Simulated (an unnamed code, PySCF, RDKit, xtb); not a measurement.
# BSi3: from the formula to a structure, part 2 of 2

Task: start from the formula BSi3 (odd number of electrons), draw up candidate structures, narrow them down in stages, and characterise the one that lies lowest at 298.15 K.

xtb, the unnamed code and PySCF; isolated molecules. The steps go on from the part before.

## (13) Density, orbitals and dipole (PBE0/def2-TZVPD)

input.yaml reads:

```yaml
crystal:
  periodic: [false, false, false]
  atoms:
    - {symbol: B, position_ang: [-0.626558, 0.418830, -0.175773]}
    - {symbol: Si, position_ang: [1.115150, -0.074456, 0.623374]}
    - {symbol: Si, position_ang: [0.713700, 1.663675, -0.883410]}
    - {symbol: Si, position_ang: [-0.939622, -1.116570, 1.003719]}
basis:
  gaussian: {orbitals: def2-TZVPD}
total_charge: 0
magnetization: {spin_polarized: true, initial_magnetization: 1}
hamiltonian: {xc: {name: PBE0}}
output: {forces: true, orbitals: {seedname: orbitals}}
```

Launch:

```bash
dft run input.yaml --threads 1 --pin off --max-ram 2610MiB --events-out events.jsonl --progress --plain --runs-dir runs
```

Log (excerpt; [...] marks lines left out):

```text
Warning: RAYON_NUM_THREADS=1 ignored (pool sized by the plan → 1); use --threads N
Functional definition: PBE0
  name "PBE0"
[...]
1053 factors; their error is unknown
[...]
mean field -24295.12283861 eV, -892.8292964933 hartree, gradient 1.5e-5 eV, S^2 0.766307; 6 other end points of the search recorded, 0 dependent functions left out
[...]
reference -24295.12286736 eV, -892.8292975496 hartree; 24, 23 occupied and 142, 143 virtual orbitals, 1053 factors
Total energy: -24295.12286736 eV, -892.8292975496 hartree
Atom 0 at    -0.626558     0.418830    -0.175773 Å, force     0.083096    -0.023375     0.038321 eV/Å
Atom 1 at     1.115150    -0.074456     0.623374 Å, force    -0.123251     0.034891    -0.056389 eV/Å
Atom 2 at     0.713700     1.663675    -0.883410 Å, force    -0.119015    -0.239591     0.167742 eV/Å
Atom 3 at    -0.939622    -1.116570     1.003719 Å, force     0.159170     0.228075    -0.149675 eV/Å
Dipole moment:     0.093767    -0.026594     0.042974 e Å
```

It took 22 s on 1 thread of Intel Xeon Platinum 8375C at 2.90GHz (Ice Lake), shared host.

## (14) Frequencies after a tight-binding relaxation (GFN2-xTB)

start.xyz reads:

```xyz
4
c399
B     -0.626558     0.418830    -0.175773
Si     1.115150    -0.074456     0.623374
Si     0.713700     1.663675    -0.883410
Si    -0.939622    -1.116570     1.003719
```

Launch:

```bash
xtb start.xyz --gfn 2 --ohess tight --uhf 1
```

Log (excerpt; [...] marks lines left out):

```text
* xtb version 6.7.1
[...]
          :  # basis functions                  34          :
[...]
          :  # electrons                        15          :
[...]
          :  Hamiltonian                  GFN2-xTB          :
[...]
          :  net charge                          0          :
          :  unpaired electrons                  1          :
[...]
   *** convergence criteria satisfied after 18 iterations ***
[...]
   *** GEOMETRY OPTIMIZATION CONVERGED AFTER 7 ITERATIONS ***
[...]
   *** convergence criteria satisfied after 3 iterations ***
[...]
         ::                     SUMMARY                     ::
         :::::::::::::::::::::::::::::::::::::::::::::::::::::
         :: total energy              -6.128971618346 Eh    ::
         :: gradient norm              0.000008620995 Eh/a0 ::
         :: HOMO-LUMO gap              1.336001605848 eV    ::
         ::.................................................::
         :: SCC energy                -6.171562827006 Eh    ::
         :: -> isotropic ES            0.011884976831 Eh    ::
         :: -> anisotropic ES         -0.000398383922 Eh    ::
         :: -> anisotropic XC         -0.033675026377 Eh    ::
         :: -> dispersion             -0.003909360482 Eh    ::
         :: repulsion energy           0.042591208660 Eh    ::
         :: add. restraining           0.000000000000 Eh    ::
         :: total charge               0.000000000000 e     ::
         :::::::::::::::::::::::::::::::::::::::::::::::::::::
[...]
         8        1.0360           -0.2184264              -5.9437 (HOMO)
         9                         -0.1693295              -4.6077 (LUMO)
[...]
     #   Z          covCN         q      C6AA      α(0)
     1   5 B        2.788    -0.073    22.837     7.988
     2  14 Si       2.790     0.061   195.133    30.669
     3  14 Si       1.893     0.006   203.760    30.337
     4  14 Si       1.893     0.006   203.760    30.337
[...]
molecular dipole:
                 x           y           z       tot (Debye)
 q only:        0.222      -0.063       0.102
   full:       -0.040       0.011      -0.018       0.116
molecular quadrupole (traceless):
[...]
          | TOTAL ENERGY               -6.128971618318 Eh   |
          | TOTAL ENTHALPY             -6.117221209922 Eh   |
          | TOTAL FREE ENERGY          -6.151192466975 Eh   |
          | GRADIENT NORM               0.000008516240 Eh/α |
[...]
```

## (15) Electronic excitations (TD-PBE0/def2-SVPD)

calc.py reads:

```python
from pyscf import gto, dft, tdscf

system = gto.M(
    atom=[
    ('B', (-0.626558, 0.418830, -0.175773)),
    ('Si', (1.115150, -0.074456, 0.623374)),
    ('Si', (0.713700, 1.663675, -0.883410)),
    ('Si', (-0.939622, -1.116570, 1.003719)),
],
    spin=1,
    max_memory=1860,
    charge=0,
    verbose=3,
    basis='def2-svpd',
)

myscf = dft.UKS(system, xc='pbe0')
myscf = myscf.density_fit(auxbasis='def2-universal-jkfit')
myscf.max_cycle = 100
myscf.grids.level = 2
myscf.kernel()
if not myscf.converged:
    myscf = myscf.newton().run(myscf.mo_coeff, myscf.mo_occ)

etot = myscf.e_tot
print(f'total energy: {etot:.8f} hartree')

td = myscf.TDA()
td.nstates = 5
td.kernel()
td.analyze()
roots = td.e * 27.211386
osc = td.oscillator_strength()
print('state   eV      nm      f')
for i, (w, f) in enumerate(zip(roots, osc), 1):
    print('%3d %9.4f %8.1f %9.5f' % (i, w, 1239.842 / w, f))
```

Launch:

```bash
OMP_NUM_THREADS=1 python calc.py
```

Log:

```text
WARN: HOMO -0.21812578910381 >= LUMO -0.21812578910381

converged SCF energy = -892.511630806079  <S^2> = 0.76571888  2S+1 = 2.0156576
total energy: -892.51163081 hartree
Excitation energies (eV)
[0.98989366 1.07567636 1.32155722 1.74863392 1.83095733]

** Excitation energies and oscillator strengths **
state   eV      nm      f
  1    0.9899   1252.5   0.00049
  2    1.0757   1152.6   0.00195
  3    1.3216    938.2   0.00001
  4    1.7486    709.0   0.00042
  5    1.8310    677.2   0.00299
```

The roots found:

```csv
excited state,energy (eV),strength
1,0.990,0.0005
2,1.076,0.0019
3,1.322,0.0000
4,1.749,0.0004
5,1.831,0.0030
```

## (16) The cation at the same geometry (PBE0/def2-TZVPD)

Changes to input.yaml since step 13:

```diff
@@ -8,6 +8,6 @@
 basis:
-  gaussian: {orbitals: def2-TZVPD}
-total_charge: 0
-magnetization: {spin_polarized: true, initial_magnetization: 1}
-hamiltonian: {xc: {name: PBE0}}
-output: {forces: true, orbitals: {seedname: orbitals}}
+  gaussian:
+    orbitals: def2-TZVPD
+hamiltonian:
+  xc: {name: PBE0}
+total_charge: 1
```

Launch:

```bash
dft run input.yaml --threads 1 --pin off --max-ram 2610MiB --events-out events.jsonl --progress --plain --runs-dir runs
```

Log:

```text
Warning: RAYON_NUM_THREADS=1 ignored (pool sized by the plan → 1); use --threads N
[... 2 set-up lines as earlier in the session ...]
  parameter a = 0.25
  parameter kappa = 0.804
  parameter beta = 0.06672455060314922
  exchange = (1 - a)*pbe_x(kappa = kappa, mu = beta*pi^2/3) + a*exact_x
  correlation = pbe_c(beta = beta)
1053 factors; their error is unknown
mean field evaluation 1: about -24267.4427 eV, gradient 7.3e1 eV
mean field evaluation 2: about -24215.5570 eV, gradient 1.2e2 eV
mean field evaluation 4: about -24278.6057 eV, gradient 4.0e1 eV
mean field evaluation 8: about -24286.2211 eV, gradient 7.1e-1 eV
mean field evaluation 16: about -24286.2431 eV, gradient 2.4e-3 eV
mean field evaluation 32: about -24285.1547 eV, gradient 8.0e0 eV
mean field evaluation 64: about -24286.0349 eV, gradient 2.1e0 eV
mean field -24286.26884264 eV, -892.5039181427 hartree, gradient 1.8e-5 eV, S^2 0.000000; 10 other end points of the search recorded, 0 dependent functions left out
reference -24286.26886977 eV, -892.5039191397 hartree; 23, 23 occupied and 143, 143 virtual orbitals, 1053 factors
Total energy: -24286.26886977 eV, -892.5039191397 hartree
```

Run time: 19 s. Hardware: 1 thread of Intel Xeon Platinum 8375C at 2.90GHz (Ice Lake), shared host.

Difference from the parent: 8.85 eV. Only this spin of the product was run; a higher spin can lie lower.

## (17) The anion at the same geometry (PBE0/def2-TZVPD)

Changes to input.yaml since step 16:

```diff
@@ -10,4 +10,6 @@
     orbitals: def2-TZVPD
+total_charge: -1
 hamiltonian:
-  xc: {name: PBE0}
-total_charge: 1
+  xc: pbe0
+scf:
+  lower_state_search: "off"
```

Launch:

```bash
dft run input.yaml --threads 1 --pin off --max-ram 2610MiB --events-out events.jsonl --progress --plain --runs-dir runs
```

Log (excerpt; [...] marks lines left out):

```text
Warning: RAYON_NUM_THREADS=1 ignored (pool sized by the plan → 1); use --threads N
[... 2 set-up lines as earlier in the session ...]
[...]
1053 factors; their error is unknown
[...]
mean field -24297.65652516 eV, -892.9224077565 hartree, gradient 1.2e-6 eV, S^2 0.000000; 0 other end points of the search recorded, 0 dependent functions left out
reference -24297.65655255 eV, -892.9224087630 hartree; 24, 24 occupied and 142, 142 virtual orbitals, 1053 factors
Total energy: -24297.65655255 eV, -892.9224087630 hartree
Checks for a lower state left out: stability, starts, cluster_reference, orbital_swaps, neighbouring_geometries, increment
```

It took 3.3 s on 1 thread of Intel Xeon Platinum 8375C at 2.90GHz (Ice Lake), shared host.

Parent less the species with the added electron: 2.53 eV.

## (18) The quartet at the same geometry (PBE0/def2-TZVPD)

Changes to input.yaml since step 17:

```diff
@@ -8,8 +8,4 @@
 basis:
-  gaussian:
-    orbitals: def2-TZVPD
-total_charge: -1
-hamiltonian:
-  xc: pbe0
-scf:
-  lower_state_search: "off"
+  gaussian: {orbitals: def2-TZVPD}
+hamiltonian: {xc: pbe0}
+magnetization: {spin_polarized: true, initial_magnetization: 3}
```

Launch:

```bash
dft run input.yaml --threads 1 --pin off --max-ram 2610MiB --events-out events.jsonl --progress --plain --runs-dir runs
```

Log (excerpt; [...] marks lines left out):

```text
Warning: RAYON_NUM_THREADS=1 ignored (pool sized by the plan → 1); use --threads N
[... 7 set-up lines as earlier in the session ...]
1053 factors; their error is unknown
mean field evaluation 1: about -24287.0375 eV, gradient 3.2e1 eV
mean field evaluation 2: about -24268.8948 eV, gradient 5.3e1 eV
mean field evaluation 4: about -24293.2426 eV, gradient 8.2e0 eV
mean field evaluation 8: about -24293.7591 eV, gradient 1.4e-1 eV
mean field evaluation 16: about -24293.7816 eV, gradient 1.4e-2 eV
mean field evaluation 32: about -24293.7816 eV, gradient 1.2e-5 eV
mean field -24293.78164654 eV, -892.7800085937 hartree, gradient 1.2e-5 eV, S^2 3.796231; 6 other end points of the search recorded, 0 dependent functions left out
reference -24293.78167477 eV, -892.7800096311 hartree; 25, 22 occupied and 141, 144 virtual orbitals, 1053 factors
Total energy: -24293.78167477 eV, -892.7800096311 hartree
```

Run time: 30 s. Hardware: 1 thread of Intel Xeon Platinum 8375C at 2.90GHz (Ice Lake), shared host; peak memory 0.63 GiB.

It lies 1.34 eV above the doublet.

## (19) Stability of the SCF solution (PBE0/def2-SVP)

input.py reads:

```python
# [Si]1B2[Si]=[Si]12
from pyscf import gto, dft

system = gto.Mole()
system.atom = [
    ('B', (-0.626558, 0.418830, -0.175773)),
    ('Si', (1.115150, -0.074456, 0.623374)),
    ('Si', (0.713700, 1.663675, -0.883410)),
    ('Si', (-0.939622, -1.116570, 1.003719)),
]
system.basis = 'def2-svp'
system.verbose = 3
system.spin = 1
system.max_memory = 1860
system.charge = 0
system.build()

mf = dft.UKS(system, xc='pbe0')
mf = mf.density_fit(auxbasis='def2-universal-jkfit')
mf.max_cycle = 100
mf.grids.level = 3
mf.kernel()
if not mf.converged:
    mf = mf.newton().run(mf.mo_coeff, mf.mo_occ)

e_final = mf.e_tot
print('E(%s) = %.9f' % ('PBE0', e_final))
mo_i, mo_e, stable_i, stable_e = mf.stability(internal=True, external=True, return_status=True)
print('stable: internal', stable_i, 'external', stable_e)
```

Launch:

```bash
OMP_NUM_THREADS=1 python input.py
```

Log:

```text
WARN: HOMO -0.218018150909803 >= LUMO -0.218018150909803

converged SCF energy = -892.506296945497  <S^2> = 0.76526207  2S+1 = 2.0152043
E(PBE0) = -892.506296945
<class 'pyscf.df.df_jk.DFUKS'> wavefunction is stable in the internal stability analysis
<class 'pyscf.df.df_jk.DFUKS'> wavefunction is stable in the real -> complex stability analysis
<class 'pyscf.df.df_jk.DFUKS'> wavefunction has an UHF/UKS -> GHF/GKS instability
stable: internal True external False
```

The stability test raises a flag; for an open shell a flag towards a general spinor solution can be the free rotation of the spin.

## (20) Outcome

The summary covers parts 1 to 2.

| quantity | value |
| --- | --- |
| lowest structure found | [Si]1[B]2[Si][Si]12 ‡, doublet, C2v |
| next finalist | [B]1[Si][Si][Si]1 ‡, doublet, 2.7 kcal/mol higher in G |
| share at equilibrium, among the finalists | 99.0 % |
| funnel | 16 starts, 5 minima at GFN2-xTB, 4 screening runs, 3 relaxed, 2 ranked |
| harmonic wavenumbers, lowest and highest (r2SCAN-D4/def2-SVP) | 109 and 800 cm⁻¹ |
| rotational constants, same geometry | 0.3588, 0.0856, 0.06911 cm⁻¹ |
| dipole moment (PBE0/def2-TZVPD) | 0.51 D |
| HOMO energy (highest over α and β) (PBE0/def2-TZVPD) | -6.48 eV |
| LUMO energy (lowest over α and β) (PBE0/def2-TZVPD) | -4.05 eV |
| lowest excitation (TD-PBE0/def2-SVPD) | 0.99 eV (f = 0.000) |
| vertical ionisation energy (to the singlet cation) | 8.85 eV |
| vertical electron affinity | 2.53 eV |
| vertical quartet less doublet | +1.34 eV |

`[Si]1[B]2[Si][Si]12` ‡ comes out lowest. The margin, 2.7 kcal/mol, is modest. HF/STO-3G, r2SCAN-D4/def2-SVP, r2SCAN-D4/def2-SVP, relaxed, HF/def2-SVP and MP2/def2-SVP already put its bonding pattern lowest among the structures in one piece; GFN2-xTB favours the doublet [Si]=B[Si]#[Si] (c730a, not a finalist). The stability test raises a flag; for an open shell a flag towards a general spinor solution can be the free rotation of the spin. The search is not exhaustive (a finite list of starts, one conformer a finalist), so a lower isomer can't be ruled out.

‡ marks the bonded skeleton alone, with all bonds drawn single: no Lewis structure was assigned that passes a check against the bond lengths.
